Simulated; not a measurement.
# ZrTiGe4: a closer look at a trial structure, part 2 of 2

Aim: for this structure of ZrTiGe4, see whether it has a gap, which orbitals make up the states near it and how charge is shared, tighten the relaxation and compute its phonons.

DFT PBE, scalar-relativistic, plane waves, PAW. The steps go on from the part before.

**5. A further run, with the input changed**

Input file input.yaml:

```yaml
crystal:
  lattice:
    - [0.0, 4.431924082, 4.5288348101]
    - [2.5928430865, 0.0, 4.5288348101]
    - [2.5928430865, 4.431924082, 0.0]
  atoms:
    - { symbol: Zr, position: [0.75, 0.75, 0.75] }
    - { symbol: Ti, position: [0.0, 0.0, 0.0] }
    - { symbol: Ge, position: [0.3365887506, 0.6634112494, 0.3365887506] }
    - { symbol: Ge, position: [0.6634112494, 0.3365887506, 0.6634112494] }
    - { symbol: Ge, position: [0.4156405421, 0.0843594579, 0.4156405421] }
    - { symbol: Ge, position: [0.0843594579, 0.4156405421, 0.0843594579] }
basis:
  ecutwfc: "30 meV"
kpoints:
  mp_grid: { grid: [10, 10, 10] }
hamiltonian:
  xc: pbe
scf:
  occupations: { method: fermi_dirac, width: 0.15 }
  max_iter: 60
output:
  forces: true
  eigenvalues: true
  stress: true
```

The run is started by

```console
> dft run input.yaml --threads 4 --pin off --max-ram 8192MiB --backend cpu --events-out ev --progress --plain --runs-dir out
```

What it wrote:

```text
Error: inconsistent input (basis.ecutwfc, kpoints): the smallest per-k basis holds n_pw = 0 plane waves (k-point 1, counted from 0 among those solved) but the deck needs at least 41 band(s) per channel, and no run solves more bands than the smallest per-k basis has plane waves; raise basis.ecutwfc until the smallest per-k basis, which caps the automatic band count, holds at least 41 plane waves
```

Wall time 0.06 s (4 threads of Arm Neoverse V2, shared host); peak memory 0.087 GiB.

**6. Why it ended so**

The run ended at the input check. It says: «inconsistent input (basis.ecutwfc, kpoints): the smallest per-k basis holds n_pw = 0 plane waves (k-point 1, counted from 0 among those solved) but the deck needs at least 41 band(s) per channel ...»

The suspect setting: basis.ecutwfc is 30 meV. The trouble is the unit typed with the number. At this value the smallest basis holds 0 plane waves, fewer than the 41 bands to be solved.

Fix: set basis.ecutwfc to 420.

**7. Phonon dispersion**

Input file input.yaml:

```yaml
crystal:
  lattice:
    - [0.0, 4.431924082, 4.5288348101]
    - [2.5928430865, 0.0, 4.5288348101]
    - [2.5928430865, 4.431924082, 0.0]
  atoms:
    - { symbol: Zr, position: [0.75, 0.75, 0.75] }
    - { symbol: Ti, position: [0.0, 0.0, 0.0] }
    - { symbol: Ge, position: [0.3365887506, 0.6634112494, 0.3365887506] }
    - { symbol: Ge, position: [0.6634112494, 0.3365887506, 0.6634112494] }
    - { symbol: Ge, position: [0.4156405421, 0.0843594579, 0.4156405421] }
    - { symbol: Ge, position: [0.0843594579, 0.4156405421, 0.0843594579] }
basis:
  ecutwfc: 420
kpoints:
  mp_grid: { grid: [10, 10, 10] }
hamiltonian:
  xc: pbe
scf:
  occupations: { method: fermi_dirac, width: 0.15 }
output:
  eigenvalues: true
phonons:
  method: dfpt
  eigenvectors: true
  qmesh: [2, 2, 2]
  temperatures: { t_max: 1000, t_step: 100 }
  qpath:
    path:
      - [[0.0, 0.0, 0.0], [0.5, 0.0, 0.5], [1.0, 0.5, 0.5], [0.5, 0.5, 0.0], [0.0, 0.0, 0.0], [0.0, 0.41751175, 0.41751175]]
      - [[1.0, 0.58248825, 0.58248825], [1.0, 0.5, 0.5]]
      - [[0.5, 0.0, 0.5], [0.5, 0.24637714, 0.74637714]]
      - [[0.5, 0.75362286, 0.25362286], [0.5, 0.5, 0.0]]
    npoints: 8
```

The run is started by

```console
> dft run input.yaml --threads 4 --pin off --max-ram 8192MiB --backend cpu --events-out ev --progress --plain --runs-dir out
```

What it wrote:

```text
Warning: phonons: the dynamical matrix that this run interpolates holds no multipole term above the dipole-dipole one, and a site of this crystal is no centre of inversion, so its interpolated transverse optical and acoustic branches and sound speeds can stay off near Gamma, and the density of states and the thermodynamics with them. What a run solves at a wave vector of phonons.qpoints, Gamma apart, where the deck admits one, is free of this, and under fd what a larger phonons.supercell samples
Warning: RAYON_NUM_THREADS=4 ignored (pool sized by the plan → 4); use --threads N
band count auto-derived: 49 (N_el = 80.0; filled up to band 40; 48 by the electrons, moments and atoms)
[... 10 set-up lines as earlier in the session ...]
Crystal: 6 atoms, lattice volume = 104.084 Å³
Basis set: ecut = 420 eV, 2049 PW (Γ), exchange–correlation on 96×96×96 points (8 copies of the dense FFT grid, shifted against one another)
Bands: 49, of which v1, the nominal top of the filled ones, is band 40 counted from 1 (39 counted from 0)
[... 1 set-up line as earlier in the session ...]
k-points: 171 of 1000 (time reversal used)
[... 10 set-up lines as earlier in the session ...]
SCF iter   1: F=—  HF=-23866.316365 eV  |F-HF|=—  |Δ(HF+E_count)|=         —  Δρ=4.96e-3  dr2=4.37e-2  ethr=1.77e-3  ⟨swp⟩=5.9  Hψ=34060  notcnv=0
preconditioner: auto → Kerker (q_TF=auto, 2.611 Å⁻¹)  [metal: Δε(μ)=0.018 eV  Ē_g=19.998 eV  σ=0.150 eV  W_gap=0.03  n_scr=34 (ndim 8)  ℏωp=30.5 eV  f_vac=0.000  D(μ)=2.29/eV (n_scr^D=16)]
SCF iter   2: F=—  HF=-23866.314589 eV  |F-HF|=—  |Δ(HF+E_count)|=   1.78e-3  Δρ=2.67e-3  dr2=1.36e-2  ethr=5.46e-5  ⟨swp⟩=1.0  Hψ=9747  notcnv=0
SCF iter   3: F=—  HF=-23866.313876 eV  |F-HF|=—  |Δ(HF+E_count)|=   7.13e-4  Δρ=3.54e-4  dr2=2.25e-4  ethr=1.70e-5  ⟨swp⟩=1.5  Hψ=8513  notcnv=0
SCF iter   4: F=—  HF=-23866.313853 eV  |F-HF|=—  |Δ(HF+E_count)|=   2.27e-5  Δρ=1.21e-4  dr2=1.50e-5  ethr=2.81e-7  ⟨swp⟩=2.0  Hψ=14139  notcnv=0
SCF iter   5: F=—  HF=-23866.313838 eV  |F-HF|=—  |Δ(HF+E_count)|=   1.54e-5  Δρ=5.30e-5  dr2=4.20e-6  ethr=1.88e-8  ⟨swp⟩=2.0  Hψ=14245  notcnv=0
SCF iter   6: F=—  HF=-23866.313840 eV  |F-HF|=—  |Δ(HF+E_count)|=   1.88e-6  Δρ=1.08e-5  dr2=1.81e-7  ethr=5.25e-9  ⟨swp⟩=2.0  Hψ=10151  notcnv=0
SCF iter   7: F=—  HF=-23866.313840 eV  |F-HF|=—  |Δ(HF+E_count)|=   1.52e-8  Δρ=2.63e-6  dr2=8.06e-9  ethr=2.26e-10  ⟨swp⟩=2.5  Hψ=15048  notcnv=0
SCF iter   8: F=—  HF=-23866.313840 eV  |F-HF|=—  |Δ(HF+E_count)|=  2.29e-10  Δρ=5.78e-7  dr2=4.21e-10  ethr=1.01e-11  ⟨swp⟩=3.0  Hψ=15726  notcnv=0
SCF iter   9: F=—  HF=-23866.313840 eV  |F-HF|=—  |Δ(HF+E_count)|=  7.28e-12  Δρ=2.74e-7  dr2=5.33e-11  ethr=1.00e-12  ⟨swp⟩=2.0  Hψ=13088  notcnv=0
SCF iter  10: F=-23866.313840 eV  HF=-23866.313840 eV  |F-HF|=3.64e-12  |Δ(HF+E_count)|=  8.00e-11  Δρ=9.54e-8  dr2=6.84e-12  ethr=1.00e-12  ⟨swp⟩=5.0  Hψ=33099  notcnv=0
SCF 1 converged in 10 iterations: F = -23866.313840 eV  dr2 = 6.84e-12
Initial density: read from a saved state, or passed on in memory by an earlier SCF of this step, an earlier step, the calling program or the single point that the run made first
[... 1 line left out ...]
SCF iter   1: F=—  HF=-23866.313840 eV  |F-HF|=—  |Δ(HF+E_count)|=         —  Δρ=1.02e-7  dr2=8.01e-12  ethr=6.16e-9  ⟨swp⟩=3.1  Hψ=57333  notcnv=0
eigensolver tolerance schedule: the retry pair's looser diagonalisation over-reported the residual by 615666.90 of it (diagonalisation noise at an unbounded share of the residual, at the tolerance the schedule requests for it); recorded, not acted on — ethr = c·dr2/N_el stays at c = 1.0e-1
preconditioner: auto → Kerker (q_TF=auto, 2.611 Å⁻¹)  [metal: Δε(μ)=0.020 eV  Ē_g=20.037 eV  σ=0.150 eV  W_gap=0.03  n_scr=34 (ndim 8)  ℏωp=30.5 eV  f_vac=0.000  D(μ)=2.28/eV (n_scr^D=16)]
iter 2 did not close the SCF: its close was put off for the readings that it lacked (scf_convergence_deferred on its scf_iter line)
SCF iter   2: F=-23866.313840 eV  HF=-23866.313840 eV  |F-HF|=3.64e-12  |Δ(HF+E_count)|=  1.02e-10  Δρ=6.26e-8  dr2=3.23e-12  ethr=1.00e-12  ⟨swp⟩=2.3  Hψ=15873  notcnv=0
iter 3 did not close the SCF: its close was put off for the readings that it lacked (scf_convergence_deferred on its scf_iter line)
SCF iter   3: F=-23866.313840 eV  HF=-23866.313840 eV  |F-HF|=7.28e-12  |Δ(HF+E_count)|=  3.64e-12  Δρ=3.19e-8  dr2=1.11e-12  ethr=1.00e-12  ⟨swp⟩=1.0  Hψ=8379  notcnv=0
iter 4 did not close the SCF: its close was put off for the readings that it lacked (scf_convergence_deferred on its scf_iter line)
SCF iter   4: F=-23866.313840 eV  HF=-23866.313840 eV  |F-HF|=1.09e-11  |Δ(HF+E_count)|=    0.00e0  Δρ=8.61e-9  dr2=6.09e-14  ethr=1.00e-12  ⟨swp⟩=1.0  Hψ=8379  notcnv=0
iter 5 did not close the SCF: its close was put off for the readings that it lacked (scf_convergence_deferred on its scf_iter line)
SCF iter   5: F=-23866.313840 eV  HF=-23866.313840 eV  |F-HF|=3.64e-12  |Δ(HF+E_count)|=  3.64e-12  Δρ=2.47e-9  dr2=5.50e-15  ethr=1.00e-12  ⟨swp⟩=1.0  Hψ=8379  notcnv=0
SCF iter   6: F=-23866.313840 eV  HF=-23866.313840 eV  |F-HF|=3.64e-12  |Δ(HF+E_count)|=    0.00e0  Δρ=9.21e-10  dr2=1.13e-15  ethr=1.00e-12  ⟨swp⟩=1.0  Hψ=17442  notcnv=0
SCF 2 converged in 6 iterations: F = -23866.313840 eV  dr2 = 1.13e-15
phonons: the bands overlap, so this run is a metal and interpolates without the dipole-dipole term. If the crystal is really an insulator or semiconductor, its LO-TO splitting is missing
NSCF: frozen V_eff on 171 k-points
NSCF: frozen V_eff on 282 k-points
DFPT response loops at q = (0, 0, 0) (fractional): preconditioner auto → Kerker (q_TF=auto, 2.611 Å⁻¹) (partly filled bands, converged f_vac=0.000); β = 1.00, the filter's whole step (`scf.mixing.beta` (0.50) is not read by the response loops under this deck's `scf.mixing.preconditioner`; to damp them name `kerker` or `kerker_dos`, under which they read `scf.mixing.beta`, and type it under 1.00, their step now; both keys bind the ground state too); Broyden in place of MSR1
NSCF: frozen V_eff on 1008 k-points
DFPT response loops at q = (0, 0, -0.5) (fractional): mixed as the last ones told, above
```

Wall time 39 min (4 threads of Arm Neoverse V2, shared host).

The run hit its time limit, so its numbers aren't used.

**8. Linear response at Γ**

Edit input.yaml of step 7 so:

```diff
@@ -25,10 +25 @@
   eigenvectors: true
-  qmesh: [2, 2, 2]
-  temperatures: { t_max: 1000, t_step: 100 }
-  qpath:
-    path:
-      - [[0.0, 0.0, 0.0], [0.5, 0.0, 0.5], [1.0, 0.5, 0.5], [0.5, 0.5, 0.0], [0.0, 0.0, 0.0], [0.0, 0.41751175, 0.41751175]]
-      - [[1.0, 0.58248825, 0.58248825], [1.0, 0.5, 0.5]]
-      - [[0.5, 0.0, 0.5], [0.5, 0.24637714, 0.74637714]]
-      - [[0.5, 0.75362286, 0.25362286], [0.5, 0.5, 0.0]]
-    npoints: 8
```

The run is started by

```console
> dft run input.yaml --threads 4 --pin off --max-ram 8192MiB --backend cpu --events-out ev --progress --plain --runs-dir out
```

What it wrote:

```text
Warning: RAYON_NUM_THREADS=4 ignored (pool sized by the plan → 4); use --threads N
band count auto-derived: 49 (N_el = 80.0; filled up to band 40; 48 by the electrons, moments and atoms)
zone centre: on kpoints.mp_grid the ground state, and the responses unless they are solved on pairs of k-points, stand on 282 of the mesh's 1000 k-points, reduced under 2 symmetry operations, with k and −k counted as one. Each operation leaves every solved displacement unchanged or reverses it
[... 10 set-up lines as earlier in the session ...]
Crystal: 6 atoms, lattice volume = 104.084 Å³
Basis set: ecut = 420 eV, 2049 PW (Γ), exchange–correlation on 96×96×96 points (8 copies of the dense FFT grid, shifted against one another)
Bands: 49, of which v1, the nominal top of the filled ones, is band 40 counted from 1 (39 counted from 0)
[... 1 set-up line as earlier in the session ...]
k-points: 282 of 1000 (irreducible under 2 space group operations, time reversal used)
[... 10 set-up lines as earlier in the session ...]
SCF iter   1: F=—  HF=-23866.316358 eV  |F-HF|=—  |Δ(HF+E_count)|=         —  Δρ=4.96e-3  dr2=4.37e-2  ethr=1.77e-3  ⟨swp⟩=5.9  Hψ=56150  notcnv=0
preconditioner: auto → Kerker (q_TF=auto, 2.611 Å⁻¹)  [metal: Δε(μ)=0.018 eV  Ē_g=19.998 eV  σ=0.150 eV  W_gap=0.03  n_scr=34 (ndim 8)  ℏωp=30.5 eV  f_vac=0.000  D(μ)=2.29/eV (n_scr^D=16)]
SCF iter   2: F=—  HF=-23866.314589 eV  |F-HF|=—  |Δ(HF+E_count)|=   1.77e-3  Δρ=2.67e-3  dr2=1.36e-2  ethr=5.46e-5  ⟨swp⟩=1.0  Hψ=16074  notcnv=0
SCF iter   3: F=—  HF=-23866.313875 eV  |F-HF|=—  |Δ(HF+E_count)|=   7.14e-4  Δρ=3.54e-4  dr2=2.24e-4  ethr=1.70e-5  ⟨swp⟩=1.5  Hψ=14040  notcnv=0
SCF iter   4: F=—  HF=-23866.313852 eV  |F-HF|=—  |Δ(HF+E_count)|=   2.26e-5  Δρ=1.21e-4  dr2=1.50e-5  ethr=2.81e-7  ⟨swp⟩=2.0  Hψ=23223  notcnv=0
SCF iter   5: F=—  HF=-23866.313839 eV  |F-HF|=—  |Δ(HF+E_count)|=   1.35e-5  Δρ=5.30e-5  dr2=4.19e-6  ethr=1.88e-8  ⟨swp⟩=2.0  Hψ=23482  notcnv=0
SCF iter   6: F=—  HF=-23866.313840 eV  |F-HF|=—  |Δ(HF+E_count)|=   1.17e-6  Δρ=1.08e-5  dr2=1.81e-7  ethr=5.24e-9  ⟨swp⟩=2.0  Hψ=16648  notcnv=0
SCF iter   7: F=—  HF=-23866.313840 eV  |F-HF|=—  |Δ(HF+E_count)|=   1.51e-8  Δρ=2.64e-6  dr2=8.08e-9  ethr=2.26e-10  ⟨swp⟩=2.3  Hψ=23156  notcnv=0
SCF iter   8: F=—  HF=-23866.313840 eV  |F-HF|=—  |Δ(HF+E_count)|=  1.86e-10  Δρ=5.89e-7  dr2=4.45e-10  ethr=1.01e-11  ⟨swp⟩=2.9  Hψ=26174  notcnv=0
SCF iter   9: F=—  HF=-23866.313840 eV  |F-HF|=—  |Δ(HF+E_count)|=  1.46e-11  Δρ=2.72e-7  dr2=5.27e-11  ethr=1.00e-12  ⟨swp⟩=2.0  Hψ=21697  notcnv=0
SCF iter  10: F=-23866.313840 eV  HF=-23866.313840 eV  |F-HF|=3.64e-12  |Δ(HF+E_count)|=  7.28e-11  Δρ=9.64e-8  dr2=6.95e-12  ethr=1.00e-12  ⟨swp⟩=5.0  Hψ=54516  notcnv=0
SCF 1 converged in 10 iterations: F = -23866.313840 eV  dr2 = 6.95e-12
DFPT response loops at Γ: preconditioner auto → Kerker (q_TF=auto, 2.611 Å⁻¹) (partly filled bands, converged f_vac=0.000); β = 1.00, the filter's whole step (`scf.mixing.beta` (0.50) is not read by the response loops under this deck's `scf.mixing.preconditioner`; to damp them name `kerker` or `kerker_dos`, under which they read `scf.mixing.beta`, and type it under 1.00, their step now; both keys bind the ground state too); Broyden in place of MSR1
SCF converged after 10 iterations
Free energy (F): -23866.313840 eV
Harris-Foulkes:  -23866.313840 eV  (|F-HF|=3.64e-12)
Internal energy: -23866.139119 eV  (E = F + TS)
E sigma→0 (E₀):  -23866.226479 eV
Entropy (-TS):   -0.174721 eV (-29.120 meV/atom)
Fermi energy:    13.459579 eV
--- Per-component energies (eV) ---
  E_band       = -567.135132
  E_kinetic    = 1054.514524
  E_local      = -9634.363047  (includes V_loc(G=0)·N_el)
  E_nonlocal   = 1758.851775
  E_hartree    = 4163.552694
  E_xc         = -565.176414
  E_vxc        = -576.507974  (∫ρ·V_xc dr)
  E_paw        = -12077.899873  (= ΣΔE_a)
  E_vpaw       = -1496.737310  (= ΣTr[D̂ρ^β])
  E_aug_tail   = 0.001544  (compensation charges beyond the density's cutoff)
  E_ewald      = -8565.620321
  E_smearing   = -0.174721  (= −TS)
  E_closure    = 0.000000  (closes the sum)
  Σ components = -23866.313840   (vs F -23866.313840, Δ=0.00e0)
--- Band table (eV; the first three rows and the last of 282) ---
  k-point 0: bands = ["-43.4306", "-34.9989", "-19.7134", "-19.7095", "-19.6919", "-13.1548", "-13.1407", "-13.1342", "-10.9273", "-10.9072", "-10.8690", "-10.8678", "-10.8415", "-10.8352", "-10.8323", "-10.8305", "-10.8217", "-10.8135", "-10.7930", "-10.7784", "-10.7783", "-10.7776", "-10.7702", "-10.7676", "-10.7606", "-10.7539", "-10.7489", "-10.7196", "1.2020", "6.0046", "6.3059", "8.2455", "8.7189", "9.0311", "9.9716", "11.3489", "11.4984", "11.5189", "12.0082", "12.3472", "12.5615", "15.2617", "15.4976", "15.8736", "16.2296", "17.0182", "17.2204", "17.2959", "17.5855"]
  k-point 1: bands = ["-43.4306", "-34.9989", "-19.7134", "-19.7096", "-19.6920", "-13.1569", "-13.1418", "-13.1330", "-10.9273", "-10.9087", "-10.8673", "-10.8648", "-10.8463", "-10.8379", "-10.8310", "-10.8277", "-10.8228", "-10.8122", "-10.7939", "-10.7801", "-10.7772", "-10.7754", "-10.7710", "-10.7681", "-10.7609", "-10.7514", "-10.7492", "-10.7209", "1.2957", "5.9085", "6.1835", "7.7215", "9.0089", "9.4124", "10.0648", "11.0883", "11.3545", "11.7197", "12.2218", "12.3605", "12.5569", "15.1727", "15.5009", "15.9028", "16.1984", "16.6992", "16.9295", "17.4459", "17.7450"]
  k-point 2: bands = ["-43.4306", "-34.9988", "-19.7134", "-19.7100", "-19.6923", "-13.1624", "-13.1437", "-13.1310", "-10.9266", "-10.9110", "-10.8702", "-10.8597", "-10.8486", "-10.8423", "-10.8311", "-10.8254", "-10.8205", "-10.8095", "-10.7947", "-10.7827", "-10.7765", "-10.7749", "-10.7726", "-10.7660", "-10.7605", "-10.7498", "-10.7470", "-10.7242", "1.5701", "5.6453", "5.8200", "7.2405", "9.1577", "9.7709", "10.3719", "10.8476", "11.5109", "11.8640", "12.3430", "12.4708", "12.8438", "14.9152", "15.4302", "15.7492", "16.1860", "16.3055", "16.7075", "17.3693", "17.9827"]
  k-point 281: bands = ["-43.4305", "-34.9986", "-19.7128", "-19.7106", "-19.6946", "-13.1898", "-13.1537", "-13.1252", "-10.9179", "-10.9173", "-10.8800", "-10.8756", "-10.8305", "-10.8301", "-10.8099", "-10.8058", "-10.8046", "-10.8044", "-10.7990", "-10.7919", "-10.7709", "-10.7706", "-10.7697", "-10.7618", "-10.7604", "-10.7579", "-10.7523", "-10.7491", "2.8764", "3.0384", "7.1172", "7.2057", "8.9640", "9.0334", "10.6279", "10.7865", "11.8988", "12.0857", "12.5803", "12.7859", "14.2844", "14.3735", "16.0295", "16.0972", "16.3104", "16.3363", "16.4494", "16.5367", "17.1287"]
--- Phonons (Γ-DFPT): 12 representative perturbations + reference, on 282 of 1000 k-points (Σ response iterations 40) ---
  k mesh reduced under 2 symmetry operations, with k and −k counted as one. Each operation leaves every solved displacement unchanged or reverses it
  ASR residual: 2.749e-3 → 0.000e0 eV/Å²; symmetrization residual: 1.083e-5 eV/Å²
  ASR residual per site (eV/Å²): 5.04e-4 2.75e-3 4.59e-5 4.59e-5 3.78e-5 3.78e-5
  Γ frequencies (cm⁻¹): 0.00 0.00 0.00 80.21 115.43 116.77 128.80 139.07 143.35 150.80 171.67 171.94 181.36 186.47 222.22 243.71 243.80 273.82
  non-analytic LO–TO correction: not included (Born effective charges unavailable; polar crystals: no LO–TO splitting at Γ)
```

Run time: 12 min. Hardware: 4 threads of Arm Neoverse V2, shared host; peak memory 5 GiB.

The optical modes at Γ, the three translations left out (i: imaginary):

```tsv
cm⁻¹	meV	modes
80	9.9	1
115	14.3	1
117	14.5	1
129	16.0	1
139	17.2	1
143	17.8	1
151	18.7	1
172	21.3	1
172	21.3	1
181	22.5	1
186	23.1	1
222	27.6	1
244	30.2	1
244	30.2	1
274	33.9	1
```

Displacements in the lowest optical mode (80 cm⁻¹), eigenvector over the root of the mass, scaled so that the longest move is 1.

```tsv
atom	x	y	z
Zr1	-0.63	0.00	0.00
Ti2	-0.65	0.00	0.00
Ge3	0.60	0.00	0.80
Ge4	0.60	0.00	-0.80
Ge5	0.01	0.00	0.90
Ge6	0.01	0.00	-0.90
```

Displacements in the highest mode (274 cm⁻¹), eigenvector over the root of the mass, scaled so that the longest move is 1.

```tsv
atom	x	y	z
Zr1	0.00	0.00	-1.00
Ti2	0.00	0.00	0.35
Ge3	-0.35	0.00	0.74
Ge4	0.35	0.00	0.74
Ge5	-0.02	0.00	-0.23
Ge6	0.02	0.00	-0.23
```

**9. What came out**

The summary covers parts 1 to 2.

| quantity | value |
| --- | --- |
| gap | none (metal) |
| states at the Fermi level | 2.30 per eV per cell |
| Bader charges | Zr +1.25, Ti +1.17, Ge -0.61 to -0.60 e |
| optical modes at Γ | 80 to 274 cm⁻¹ |

In words: Bands cross the Fermi level: a metal at this level of theory. Of the projected weight within 0.25 eV of the Fermi level, the largest part is Ti 3d (41 %) and Ge 4p (29 %). Bader charges go up to 1.2 e. All optical modes at Γ are real, so no distortion that keeps the cell lowers the energy to second order; that says nothing of other wave vectors. In a metal such response values depend on mesh and smearing, which were not converged here.
